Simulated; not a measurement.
**SmGaTe3: a trial structure relaxed**

Where does this trial cell of SmGaTe3 go when cell and atoms are let free?

Method: DFT PBE, scalar-relativistic, plane waves, PAW; 4f electrons in the core of a trivalent norm-conserving potential.

**1. The structure to begin with**

It takes space group P4/mmm (No. 123, tetragonal). Conventional cell: a = 5.705 Å, b = 5.705 Å, c = 5.185 Å, α = 90.00°, β = 90.00°, γ = 90.00°. Sm (site symmetry 4/mmm) is surrounded by 6 Te at 2.59 to 2.85 Å. Around Ga (site symmetry 4/mmm) lie 12 Te at 3.85 to 4.03 Å. Te (site symmetry mmm) has 2 Sm at 2.85 Å and 4 Ga at 3.85 Å in its first shell of neighbours. Te (site symmetry 4/mmm) has 2 Sm at 2.59 Å in its first shell of neighbours.

Coordinates:

```
CELL_PARAMETERS angstrom
5.70533 0.00000 0.00000
0.00000 5.70533 0.00000
0.00000 0.00000 5.18534
ATOMIC_POSITIONS crystal
Sm 0.00000 0.00000 0.00000
Ga 0.50000 0.50000 0.50000
Te 0.00000 0.50000 0.00000
Te 0.50000 0.00000 0.00000
Te 0.00000 0.00000 0.50000
```

A structure generator made this guess: random cell by space group and Wyckoff sites (P4/mmm, No. 123). Lengths come from tabulated atomic sizes and are only a guess.

**2. The guess as it stands, on a coarse mesh**

File input.yaml:

```yaml
crystal:
  lattice:
    - [5.70533309, 0.0, 0.0]
    - [0.0, 5.70533309, 0.0]
    - [0.0, 0.0, 5.18533936]
  atoms:
    - { symbol: Sm, position: [0.0, 0.0, 0.0] }
    - { symbol: Ga, position: [0.5, 0.5, 0.5] }
    - { symbol: Te, position: [0.0, 0.5, 0.0] }
    - { symbol: Te, position: [0.5, 0.0, 0.0] }
    - { symbol: Te, position: [0.0, 0.0, 0.5] }
basis:
  ecutwfc: 690
kpoints:
  mp_grid: { grid: [4, 4, 4] }
hamiltonian:
  xc: pbe
  pseudopotentials:
    kind: paw
    paw: { Sm: "pseudopotentials/pbe/nc/lanthanide_3plus/Sm.nc.paw" }
scf:
  occupations: { method: gaussian, width: 0.1 }
  lower_state_search: "off"
output:
  forces: true
  stress: true
  eigenvalues: true
```

Command:

```sh
> dft run input.yaml --threads 1 --pin off --max-ram 2560MiB --backend cpu --events-out ev --progress --plain --runs-dir out
```

Log, cut to the lines that bear on the results:

```text
Warning: RAYON_NUM_THREADS=1 ignored (pool sized by the plan → 1); use --threads N
Sm: read from a norm-conserving record beside PAW files; such a site has no one-centre terms, and under a hybrid no exact exchange with its core (scaled_semilocal), whatever hamiltonian.pseudopotentials.frozen_core_exchange says
[...]
Pseudopotentials: kind: paw
Pseudopotential: Sm, nc, valence charge 11, recommended cutoff 680.284656 eV (normal), <dir>
Pseudopotential: Ga, paw, valence charge 13, recommended cutoff 420 eV (normal), Ga.paw
Pseudopotential: Te, paw, valence charge 16, recommended cutoff 420 eV (normal), Te.paw
Functional definition: PBE
[...]
Crystal: 5 atoms, lattice volume = 168.787 Å³
[...]
SCF converged after 11 iterations
Free energy (F): -25812.674610 eV
[...]
E sigma→0 (E₀):  -25812.662333 eV
Entropy (-TS):   -0.024554 eV (-4.911 meV/atom)
Fermi energy:    7.353009 eV
[...]
--- Forces (eV/Å), atoms counted from 1 ---
  atom   1  Sm     0.00000000     0.00000000     0.00000000
  atom   2  Ga     0.00000000     0.00000000     0.00000000
  atom   3  Te     0.00000000     0.00000000     0.00000000
  atom   4  Te     0.00000000     0.00000000     0.00000000
  atom   5  Te     0.00000000     0.00000000     0.00000000
[...]
--- Stress (GPa, compression-positive) ---
        6.848563       0.000000       0.000000
        0.000000       6.848563       0.000000
        0.000000       0.000000      18.465160
  P = ⅓ Tr σ = 10.7208 GPa (107.208 kbar)
--- Band table (eV; the first three rows and the last of 18) ---
[...]
```

It took 41 s on 1 thread of Intel Xeon at 2.50GHz (Skylake/Cascade Lake), shared host; peak memory 0.62 GiB.

From the probe: pressure 10.7 GPa, largest force 0.00 eV/Å, gap on this mesh none (metal). A guess like this is first relaxed loosely on the coarse mesh.

**3. Rough relaxation on the coarse mesh**

Changes to input.yaml since step 2:

```diff
@@ -27 +27,6 @@
   eigenvalues: true
+relax:
+  adjacent_minimum: "off"
+  f_tol: 0.04
+  max_steps: 70
+  cell: { stress_tol: 0.4 }
```

Command:

```sh
> dft run input.yaml --threads 1 --pin off --max-ram 2560MiB --backend cpu --events-out ev --progress --plain --runs-dir out
```

Log:

```text
Warning: RAYON_NUM_THREADS=1 ignored (pool sized by the plan → 1); use --threads N
Sm: read from a norm-conserving record beside PAW files; such a site has no one-centre terms, and under a hybrid no exact exchange with its core (scaled_semilocal), whatever hamiltonian.pseudopotentials.frozen_core_exchange says
Engine: dft, x86_64-unknown-linux-gnu
[... 5 set-up lines as earlier in the session ...]
  parameter kappa = 0.804
  parameter beta = 0.06672455060314922
  exchange = pbe_x(kappa = kappa, mu = beta*pi^2/3)
  correlation = pbe_c(beta = beta)
Crystal: 5 atoms, lattice volume = 168.787 Å³
Basis set: ecut = 690 eV, 6951 PW (Γ), exchange–correlation on 100×100×90 points (8 copies of the dense FFT grid, shifted against one another)
Bands: 44, of which v1, the nominal top of the filled ones, is band 36 counted from 1 (35 counted from 0)
Symmetry: 16 space group operations
Space group: P4/mmm (ITA 123), of the structure as read, at distance tolerance 5.5e-5 Å
k-points: 18 of 64
Non-local potential: Sm, projectors of the file, l = 0: 2, l = 1: 2, l = 2: 2, l = 3: 1
Non-local potential: Ga, projectors of the file, l = 0: 2, l = 1: 2, l = 2: 3, l = 3: 1
Non-local potential: Te, projectors of the file, l = 0: 2, l = 1: 2, l = 2: 2, l = 3: 2
PAW form: soft (Blöchl's): semilocal exchange-correlation on the pseudo side does not see the compensation charge
PAW one-centre angular grid: Ga, 590 points (default); XC on 64 Gauss nodes
PAW one-centre angular grid: Te, 590 points (default); XC on 64 Gauss nodes
Initial density: superposition of atomic densities (chi_scale 0.1, normalization cell, long waves kept (reshape's long-wave potential 0.00 eV rms))
Initial wavefunctions: pseudopotential atomic-orbital guess
Functional: x = pbe(κ = 0.804, μ = 0.2195149727645171), c = pbe(β = 0.06672455060314922)
SCF iter   1: F=—  HF=-25816.028603 eV  |F-HF|=—  |Δ(HF+E_count)|=         —  Δρ=4.93e-2  dr2=1.59e1  ethr=3.10e-3  ⟨swp⟩=8.3  Hψ=3606  notcnv=0
preconditioner: auto → Kerker (q_TF=auto, 2.367 Å⁻¹)  [metal: Δε(μ)=0.011 eV  Ē_g=9.829 eV  σ=0.100 eV  W_gap=0.06  n_scr=30 (ndim 8)  ℏωp=16.7 eV  f_vac=0.006  D(μ)=7.52/eV (n_scr^D=72)]
SCF iter   2: F=—  HF=-25813.541618 eV  |F-HF|=—  |Δ(HF+E_count)|=    2.49e0  Δρ=2.10e-2  dr2=3.16e0  ethr=3.10e-3  ⟨swp⟩=3.0  Hψ=1328  notcnv=0  defer=36
SCF iter   3: F=—  HF=-25812.835514 eV  |F-HF|=—  |Δ(HF+E_count)|=   7.06e-1  Δρ=7.59e-3  dr2=5.31e-1  ethr=3.10e-3  ⟨swp⟩=3.2  Hψ=1312  notcnv=0  defer=39
SCF iter   4: F=—  HF=-25812.689702 eV  |F-HF|=—  |Δ(HF+E_count)|=   1.46e-1  Δρ=3.48e-3  dr2=6.50e-2  ethr=7.37e-4  ⟨swp⟩=3.2  Hψ=1467  notcnv=0  defer=38
SCF iter   5: F=—  HF=-25812.685832 eV  |F-HF|=—  |Δ(HF+E_count)|=   3.87e-3  Δρ=2.83e-3  dr2=8.53e-3  ethr=9.02e-5  ⟨swp⟩=3.0  Hψ=1592  notcnv=0  defer=38
SCF iter   6: F=—  HF=-25812.674104 eV  |F-HF|=—  |Δ(HF+E_count)|=   1.17e-2  Δρ=9.11e-4  dr2=1.91e-3  ethr=1.18e-5  ⟨swp⟩=2.9  Hψ=1182  notcnv=0  defer=38
SCF iter   7: F=—  HF=-25812.674617 eV  |F-HF|=—  |Δ(HF+E_count)|=   5.13e-4  Δρ=2.51e-4  dr2=1.67e-4  ethr=2.65e-6  ⟨swp⟩=2.0  Hψ=1064  notcnv=0  defer=38
SCF iter   8: F=—  HF=-25812.674683 eV  |F-HF|=—  |Δ(HF+E_count)|=   6.65e-5  Δρ=8.12e-5  dr2=1.35e-5  ethr=2.32e-7  ⟨swp⟩=2.2  Hψ=1150  notcnv=0  defer=38
SCF iter   9: F=—  HF=-25812.674610 eV  |F-HF|=—  |Δ(HF+E_count)|=   7.33e-5  Δρ=1.86e-5  dr2=7.39e-7  ethr=1.88e-8  ⟨swp⟩=2.4  Hψ=1096  notcnv=0  defer=38
SCF iter  10: F=—  HF=-25812.674610 eV  |F-HF|=—  |Δ(HF+E_count)|=   2.70e-7  Δρ=5.93e-6  dr2=1.08e-7  ethr=1.39e-10  ⟨swp⟩=14.0  Hψ=4512  notcnv=0
SCF iter  11: F=-25812.674610 eV  HF=-25812.674610 eV  |F-HF|=3.20e-10  |Δ(HF+E_count)|=   2.78e-8  Δρ=2.19e-6  dr2=2.79e-8  ethr=1.39e-10  ⟨swp⟩=4.9  Hψ=2660  notcnv=0
SCF 1 converged in 11 iterations: F = -25812.674610 eV  dr2 = 2.79e-8
relax step   1: F+E_penalty+E_count = -25812.67461003 eV  Δ(F+E_penalty+E_count) = +0.000e0 eV  max|allowed force component| = 2.130e-29 eV/Å  Δτ_max = 0.0000 Å  P = +10.721 GPa  Ω = 168.787 Å³  (11 SCF iters, dr2 threshold 1.00e-7 eV, accepted)
Crystal: 5 atoms, lattice volume = 182.870 Å³
Basis set: ecut = 690 eV, 7543 PW (Γ), exchange–correlation on 100×100×90 points (8 copies of the dense FFT grid, shifted against one another)
Initial density: handed on by an earlier stage of this run
Initial wavefunctions: those handed on with the density
iter 1 solved again at ethr=1.58e-4 eV; its pass at ethr=3.10e-3 eV (dr2=1.14e-1 eV) is discarded
SCF iter   1: F=—  HF=-25813.650332 eV  |F-HF|=—  |Δ(HF+E_count)|=         —  Δρ=4.30e-3  dr2=1.13e-1  ethr=1.58e-4  ⟨swp⟩=1.9  Hψ=4702  notcnv=0
preconditioner: auto → LDOS  [metal: Δε(μ)=0.016 eV  Ē_g=10.281 eV  σ=0.100 eV  W_gap=0.09  n_scr=32 (ndim 8)  ℏωp=16.0 eV  f_vac=0.036  D(μ)=7.28/eV (n_scr^D=56)  β→1.0]
SCF iter   2: F=—  HF=-25813.620730 eV  |F-HF|=—  |Δ(HF+E_count)|=   2.96e-2  Δρ=1.93e-3  dr2=9.09e-3  ethr=1.57e-4  ⟨swp⟩=3.0  Hψ=1432  notcnv=0
SCF iter   3: F=—  HF=-25813.620174 eV  |F-HF|=—  |Δ(HF+E_count)|=   5.56e-4  Δρ=7.73e-4  dr2=3.34e-3  ethr=1.26e-5  ⟨swp⟩=2.6  Hψ=1241  notcnv=0
SCF iter   4: F=—  HF=-25813.619831 eV  |F-HF|=—  |Δ(HF+E_count)|=   3.44e-4  Δρ=4.98e-4  dr2=1.03e-3  ethr=4.64e-6  ⟨swp⟩=2.7  Hψ=1080  notcnv=0
SCF iter   5: F=—  HF=-25813.619572 eV  |F-HF|=—  |Δ(HF+E_count)|=   2.58e-4  Δρ=2.48e-4  dr2=2.60e-4  ethr=1.43e-6  ⟨swp⟩=3.0  Hψ=1256  notcnv=0
SCF iter   6: F=—  HF=-25813.619415 eV  |F-HF|=—  |Δ(HF+E_count)|=   1.57e-4  Δρ=8.27e-5  dr2=4.01e-5  ethr=3.61e-7  ⟨swp⟩=2.8  Hψ=1097  notcnv=0
SCF iter   7: F=—  HF=-25813.619412 eV  |F-HF|=—  |Δ(HF+E_count)|=   3.43e-6  Δρ=1.78e-5  dr2=8.65e-7  ethr=5.57e-8  ⟨swp⟩=2.1  Hψ=1077  notcnv=0
SCF iter   8: F=-25813.619412 eV  HF=-25813.619412 eV  |F-HF|=2.26e-8  |Δ(HF+E_count)|=   4.41e-7  Δρ=5.92e-6  dr2=8.71e-8  ethr=6.94e-10  ⟨swp⟩=8.6  Hψ=4071  notcnv=0
SCF 2 converged in 8 iterations: F = -25813.619412 eV  dr2 = 8.71e-8
relax step   2: F+E_penalty+E_count = -25813.61941246 eV  Δ(F+E_penalty+E_count) = -9.448e-1 eV  max|allowed force component| = 9.151e-29 eV/Å  Δτ_max = 0.0000 Å  P = +6.216 GPa  Ω = 182.870 Å³  energy of the carried Pulay correction = -9.005e-5 eV  (8 SCF iters, dr2 threshold 5.00e-7 eV, accepted)
Crystal: 5 atoms, lattice volume = 197.933 Å³
Basis set: ecut = 690 eV, 8169 PW (Γ), exchange–correlation on 100×100×90 points (8 copies of the dense FFT grid, shifted against one another)
iter 1 solved again at ethr=2.03e-4 eV; its pass at ethr=3.10e-3 eV (dr2=1.46e-1 eV) is discarded
SCF iter   1: F=—  HF=-25814.175498 eV  |F-HF|=—  |Δ(HF+E_count)|=         —  Δρ=4.46e-3  dr2=1.46e-1  ethr=2.03e-4  ⟨swp⟩=2.0  Hψ=4846  notcnv=0
preconditioner: auto → LDOS  [metal: Δε(μ)=0.019 eV  Ē_g=10.149 eV  σ=0.100 eV  W_gap=0.11  n_scr=32 (ndim 8)  ℏωp=15.4 eV  f_vac=0.048  D(μ)=7.70/eV (n_scr^D=72)  β→1.0]
SCF iter   2: F=—  HF=-25814.133690 eV  |F-HF|=—  |Δ(HF+E_count)|=   4.18e-2  Δρ=2.01e-3  dr2=1.53e-2  ethr=2.03e-4  ⟨swp⟩=3.3  Hψ=1679  notcnv=0
SCF iter   3: F=—  HF=-25814.130819 eV  |F-HF|=—  |Δ(HF+E_count)|=   2.87e-3  Δρ=4.20e-4  dr2=9.85e-4  ethr=2.13e-5  ⟨swp⟩=2.7  Hψ=1319  notcnv=0  defer=3
SCF iter   4: F=—  HF=-25814.130792 eV  |F-HF|=—  |Δ(HF+E_count)|=   2.69e-5  Δρ=2.50e-4  dr2=1.71e-4  ethr=1.37e-6  ⟨swp⟩=3.2  Hψ=1399  notcnv=0  defer=3
SCF iter   5: F=—  HF=-25814.130638 eV  |F-HF|=—  |Δ(HF+E_count)|=   1.54e-4  Δρ=1.18e-4  dr2=5.88e-5  ethr=2.38e-7  ⟨swp⟩=3.6  Hψ=1211  notcnv=0  defer=3
SCF iter   6: F=—  HF=-25814.130624 eV  |F-HF|=—  |Δ(HF+E_count)|=   1.38e-5  Δρ=5.71e-5  dr2=2.65e-5  ethr=8.16e-8  ⟨swp⟩=2.8  Hψ=1048  notcnv=0  defer=3
SCF iter   7: F=—  HF=-25814.130621 eV  |F-HF|=—  |Δ(HF+E_count)|=   3.12e-6  Δρ=2.09e-5  dr2=2.74e-6  ethr=3.68e-8  ⟨swp⟩=1.8  Hψ=908  notcnv=0  defer=3
SCF iter   8: F=-25814.130621 eV  HF=-25814.130621 eV  |F-HF|=1.08e-8  |Δ(HF+E_count)|=   4.81e-8  Δρ=5.20e-6  dr2=5.46e-8  ethr=6.94e-10  ⟨swp⟩=12.1  Hψ=4513  notcnv=0
SCF 3 converged in 8 iterations: F = -25814.130621 eV  dr2 = 5.46e-8
relax step   3: F+E_penalty+E_count = -25814.13062078 eV  Δ(F+E_penalty+E_count) = -5.112e-1 eV  max|allowed force component| = 5.059e-30 eV/Å  Δτ_max = 0.0000 Å  P = +2.612 GPa  Ω = 197.933 Å³  energy of the carried Pulay correction = -1.789e-4 eV  (8 SCF iters, dr2 threshold 5.00e-7 eV, accepted)
[... 13 lines left out ...]
relax step   4: F+E_penalty+E_count = -25814.27767188 eV  Δ(F+E_penalty+E_count) = -1.471e-1 eV  max|allowed force component| = 1.357e-28 eV/Å  Δτ_max = 0.0000 Å  P = +0.582 GPa  Ω = 210.273 Å³  energy of the carried Pulay correction = -2.464e-4 eV  (8 SCF iters, dr2 threshold 5.00e-7 eV, accepted)
[... 13 lines left out ...]
relax step   5: F+E_penalty+E_count = -25814.29062470 eV  Δ(F+E_penalty+E_count) = -1.295e-2 eV  max|allowed force component| = 1.081e-28 eV/Å  Δτ_max = 0.0000 Å  P = +0.064 GPa  Ω = 214.138 Å³  energy of the carried Pulay correction = -2.671e-4 eV  (8 SCF iters, dr2 threshold 5.00e-7 eV, accepted)
[... 10 lines left out ...]
relax step   6: F+E_penalty+E_count = -25814.29855725 eV  Δ(F+E_penalty+E_count) = -7.933e-3 eV  max|allowed force component| = 4.757e-29 eV/Å  Δτ_max = 0.0000 Å  P = +0.131 GPa  Ω = 214.138 Å³  stress off target by 4.12e-1 GPa  SCF on the basis re-selected at this cell (its energy is not comparable with the rows above)  (5 SCF iters)
[... 13 lines left out ...]
relax step   7: F+E_penalty+E_count = -25814.30036018 eV  Δ(F+E_penalty+E_count) = -1.803e-3 eV  max|allowed force component| = 1.262e-28 eV/Å  Δτ_max = 0.0000 Å  P = +0.005 GPa  Ω = 215.169 Å³  energy of the carried Pulay correction = -4.359e-6 eV  (7 SCF iters, dr2 threshold 4.25e-7 eV, accepted)
iter 1 solved again at ethr=4.35e-7 eV; its pass at ethr=3.10e-3 eV (dr2=3.13e-4 eV) is discarded
SCF iter   1: F=—  HF=-25814.300234 eV  |F-HF|=—  |Δ(HF+E_count)|=         —  Δρ=1.98e-5  dr2=7.67e-8  ethr=4.35e-7  ⟨swp⟩=4.9  Hψ=5593  notcnv=0
eigensolver tolerance schedule: the retry pair's looser diagonalisation over-reported the residual by 4082.46 of it (diagonalisation noise at 1.34 of the residual, at the tolerance the schedule requests for it); recorded, not acted on — ethr = c·dr2/N_el stays at c = 1.0e-1
preconditioner: auto → LDOS  [metal: Δε(μ)=0.033 eV  Ē_g=6.506 eV  σ=0.100 eV  W_gap=0.18  n_scr=32 (ndim 8)  ℏωp=12.4 eV  f_vac=0.057  D(μ)=10.88/eV (n_scr^D=92)  β→1.0]
SCF iter   2: F=—  HF=-25814.300366 eV  |F-HF|=—  |Δ(HF+E_count)|=   1.32e-4  Δρ=3.67e-6  dr2=2.74e-8  ethr=1.07e-10  ⟨swp⟩=4.1  Hψ=2201  notcnv=0
SCF iter   3: F=—  HF=-25814.300365 eV  |F-HF|=—  |Δ(HF+E_count)|=   1.04e-7  Δρ=2.26e-6  dr2=1.37e-8  ethr=3.80e-11  ⟨swp⟩=3.3  Hψ=1309  notcnv=0
SCF iter   4: F=—  HF=-25814.300365 eV  |F-HF|=—  |Δ(HF+E_count)|=   1.74e-8  Δρ=1.29e-6  dr2=5.65e-9  ethr=1.90e-11  ⟨swp⟩=2.2  Hψ=974  notcnv=0
SCF iter   5: F=-25814.300366 eV  HF=-25814.300366 eV  |F-HF|=6.38e-9  |Δ(HF+E_count)|=   1.00e-7  Δρ=5.36e-7  dr2=1.94e-9  ethr=4.44e-12  ⟨swp⟩=6.8  Hψ=3336  notcnv=0
SCF 8 converged in 5 iterations: F = -25814.300366 eV  dr2 = 1.94e-9
relax step   8: F+E_penalty+E_count = -25814.30036554 eV  Δ(F+E_penalty+E_count) = -5.359e-6 eV  max|allowed force component| = 1.117e-28 eV/Å  Δτ_max = 0.0000 Å  P = +0.005 GPa  Ω = 215.169 Å³  stress off target by 2.35e-2 GPa  SCF on the basis re-selected at this cell (its energy is not comparable with the rows above)  (5 SCF iters)
basis re-selected at this cell: Δ(F+E_penalty+E_count) = -5.359e-6 eV, ΔP = +0.000 GPa vs the last step (what re-selecting the basis moved, of the pressure what is left beyond the Pulay correction that the steps carried, after the strain that the cell walked since its last selection, with what the two solves' SCF thresholds leave and, on support functions, any second-order correction that the steps lacked; it is no measure of the basis error at this ecutwfc). This SCF's stress stands 2.35e-2 GPa from its target on what of the cell is left free (relax.cell.stress_tol is 4.00e-1 GPa) and its largest allowed force component is 1.12e-28 eV/Å (relax.f_tol is 4.00e-2 eV/Å): within both
SCF converged after 5 iterations
Free energy (F): -25814.300366 eV
Harris-Foulkes:  -25814.300366 eV  (|F-HF|=6.38e-9)
Internal energy: -25814.245950 eV  (E = F + TS)
E sigma→0 (E₀):  -25814.273158 eV
Entropy (-TS):   -0.054415 eV (-10.883 meV/atom)
Fermi energy:    4.718725 eV
--- Per-component energies (eV) ---
  E_band       = -1179.611359
  E_kinetic    = 909.193109
  E_local      = -7708.503215  (includes V_loc(G=0)·N_el)
  E_nonlocal   = -477.239893
  E_hartree    = 4094.506180
  E_xc         = -710.277284
  E_vxc        = -551.731010  (∫ρ·V_xc dr)
  E_paw        = -15969.316248  (= ΣΔE_a)
  E_vpaw       = -1540.342316  (= ΣTr[D̂ρ^β])
  E_aug_tail   = 0.000134  (compensation charges beyond the density's cutoff)
  E_ewald      = -5952.608734
  E_smearing   = -0.054415  (= −TS)
  E_closure    = -0.000000  (closes the sum)
  Σ components = -25814.300366   (vs F -25814.300366, Δ=0.00e0)
--- Forces (eV/Å), atoms counted from 1 ---
  atom   1  Sm     0.00000000     0.00000000     0.00000000
  atom   2  Ga    -0.00000000    -0.00000000     0.00000000
  atom   3  Te    -0.00000000     0.00000000     0.00000000
  atom   4  Te     0.00000000    -0.00000000     0.00000000
  atom   5  Te     0.00000000     0.00000000     0.00000000
  max |Σ_I F_I| component: 1.23e-28 eV/Å
--- Stress (GPa, compression-positive) ---
       -0.004700       0.000000       0.000000
        0.000000      -0.004700       0.000000
        0.000000       0.000000       0.023451
  P = ⅓ Tr σ = 0.0047 GPa (0.047 kbar)
--- Band table (eV; the first three rows and the last of 18) ---
  k-point 0: bands = ["-35.7564", "-31.1053", "-31.1044", "-31.1039", "-31.1039", "-31.1033", "-31.1023", "-31.0587", "-31.0576", "-31.0549", "-31.0549", "-31.0539", "-31.0528", "-31.0517", "-31.0517", "-31.0510", "-15.2504", "-15.2496", "-15.2496", "-10.6472", "-10.6472", "-10.6467", "-10.6467", "-10.6467", "-5.6948", "-5.0085", "-5.0072", "0.0001", "2.7059", "2.7059", "2.7076", "4.3252", "4.3252", "4.3257", "4.8496", "4.8496", "4.8500", "6.5809", "6.5809", "6.5819", "7.6383", "7.6383", "7.6390", "8.4599"]
  k-point 1: bands = ["-35.7558", "-31.1053", "-31.1043", "-31.1039", "-31.1039", "-31.1033", "-31.1024", "-31.0595", "-31.0576", "-31.0545", "-31.0545", "-31.0539", "-31.0536", "-31.0521", "-31.0521", "-31.0510", "-15.2554", "-15.2491", "-15.2491", "-10.6472", "-10.6471", "-10.6467", "-10.6467", "-10.6467", "-5.5799", "-5.0031", "-4.9700", "-0.0798", "2.5505", "2.8372", "2.8372", "3.9066", "3.9066", "4.0881", "4.1773", "4.7510", "4.7510", "6.6132", "6.9027", "7.3355", "7.3355", "7.4970", "7.4970", "8.4770"]
  k-point 2: bands = ["-35.7551", "-31.1053", "-31.1043", "-31.1039", "-31.1039", "-31.1033", "-31.1025", "-31.0605", "-31.0576", "-31.0541", "-31.0540", "-31.0540", "-31.0539", "-31.0527", "-31.0527", "-31.0510", "-15.2603", "-15.2486", "-15.2486", "-10.6472", "-10.6470", "-10.6468", "-10.6468", "-10.6467", "-5.4681", "-4.9989", "-4.9176", "-0.1433", "2.1186", "3.1777", "3.1777", "3.3173", "3.3173", "3.9388", "4.0437", "4.7740", "4.7740", "6.3599", "6.6458", "7.1121", "7.1121", "8.3813", "8.3813", "8.4875"]
  k-point 17: bands = ["-35.7526", "-31.1053", "-31.1043", "-31.1040", "-31.1037", "-31.1029", "-31.1029", "-31.0606", "-31.0591", "-31.0591", "-31.0539", "-31.0539", "-31.0528", "-31.0524", "-31.0523", "-31.0523", "-15.2582", "-15.2573", "-15.2573", "-10.6470", "-10.6469", "-10.6469", "-10.6468", "-10.6468", "-4.8783", "-4.8773", "-4.8773", "-0.0537", "1.2107", "2.1621", "2.1621", "2.1642", "2.5957", "2.5983", "5.2865", "5.2873", "5.2873", "7.3294", "7.3294", "7.3303", "9.3424", "9.3428", "9.3428", "10.0844"]
--- Relaxed structure (6 steps of the walk, 6 accepted, 2 SCFs on fresh bases) ---
  F+E_penalty+E_count = -25814.30036554 eV   max|allowed force component| = 1.117e-28 eV/Å   (the final SCF, on the basis selected at the relaxed cell)
  cell:  # Å, volume = 215.1689 Å³
    - [5.993308892954116, 1.0438411073085676e-33, 0.0]
    - [1.0438411073085676e-33, 5.993308892954116, 0.0]
    - [0.0, 0.0, 5.990265968026489]
  atoms:
    - { symbol: Sm, position: [2.4776861652521856e-35, -1.720798534142683e-36, 0.0] }
    - { symbol: Ga, position: [0.5000000000000001, 0.5000000000000001, 0.5] }
    - { symbol: Te, position: [-4.10222547104819e-35, 0.5000000000000001, 0.0] }
    - { symbol: Te, position: [0.5000000000000001, 1.3779574468805392e-36, 0.0] }
    - { symbol: Te, position: [5.5250159831860866e-36, 1.4768539143600039e-36, 0.5] }
```

Run time: 6.3 min. Hardware: 1 thread of Intel Xeon at 2.50GHz (Skylake/Cascade Lake), shared host; peak memory 0.73 GiB.

Step by step:

| step | E - E(step 1) (eV/cell) | largest force component (eV/Å) | pressure (GPa) | volume (Å³) |
| --- | --- | --- | --- | --- |
| 1 | 0.0000 | 0.0000 | 10.72 | 168.79 |
| 2 | -0.9448 | 0.0000 | 6.22 | 182.87 |
| 3 | -1.4560 | 0.0000 | 2.61 | 197.93 |
| 4 | -1.6031 | 0.0000 | 0.58 | 210.27 |
| 5 | -1.6160 | 0.0000 | 0.06 | 214.14 |
| 6 | -1.6239 | 0.0000 | 0.13 | 214.14 |
| 7 | -1.6258 | 0.0000 | 0.00 | 215.17 |
| 8 | -1.6258 | 0.0000 | 0.00 | 215.17 |

Step 1 is the start. Steps 6, 8 each repeat the geometry before them on a plane-wave basis chosen anew, so the energy can jump there without any move.

|  | before | after | change |
| --- | --- | --- | --- |
| a (Å) | 5.705 | 5.993 | +5.0 % |
| b (Å) | 5.705 | 5.993 | +5.0 % |
| c (Å) | 5.185 | 5.990 | +15.5 % |
| volume (Å³/atom) | 33.76 | 43.03 | +27.5 % |
| shortest distance (Å) | 2.593 | 2.995 | +15.5 % |
| space group (0.01 Å) | P4/mmm | Pm-3m | changed |

The run keeps the 16 symmetry operations of the start, so it could not have lowered the symmetry.

(Part 1 of 2 ends here.)
